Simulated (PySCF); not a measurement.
# C5H12BN (B(NCMe)Me3): the cost of one run

Computed with PySCF 2.14.0 and routines of our own; the level stands in each step. Atoms count from 0.

## 1. The system as given

19 atoms, charge 0, multiplicity 1; geometry from: GFN2-xTB.

## 2. Magnetic properties: GIAO PBE/def2-SVP

The job: settings as JSON, then the geometry in Å.

```
{"job": {"kind": "mag", "xc": "PBE", "basis": "def2-SVP"}, "charge": 0, "multiplicity": 1}
B     -0.001290     0.004550    -0.793890
N      0.000230    -0.001260     0.685050
C      0.002390    -0.008440     1.834150
C      0.004380    -0.016690     3.264750
H      0.504590     0.877260     3.637790
H      0.531020    -0.899610     3.627400
H     -1.021030    -0.034020     3.634420
C      1.573080     0.007970    -1.236710
H      1.653850     0.015760    -2.319920
H      2.102750    -0.872790    -0.878750
H      2.102690     0.883750    -0.866230
C     -0.790090     1.368600    -1.230700
H     -0.828410     1.444210    -2.313680
H     -0.296590     2.265510    -0.860840
H     -1.816330     1.384760    -0.868340
C     -0.787780    -1.358330    -1.239480
H     -1.809650    -1.384350    -0.865230
H     -0.285200    -2.257160    -0.886950
H     -0.838610    -1.419730    -2.322850
```

With the program's defaults for keys left out, this is: GIAO PBE/def2-SVP magnetisability, rotational g tensor and spin-rotation constants, non-relativistic, gas phase.

On the command line:

```
$ OMP_NUM_THREADS=1 python excited_run.py task.json out
```

This one command runs all jobs of the session in turn.

**Question.** How long does this first job take on 1 thread of Arm Neoverse V2, shared host, and how much memory does it need?

About 29 s, with a peak of 0.49 GiB.
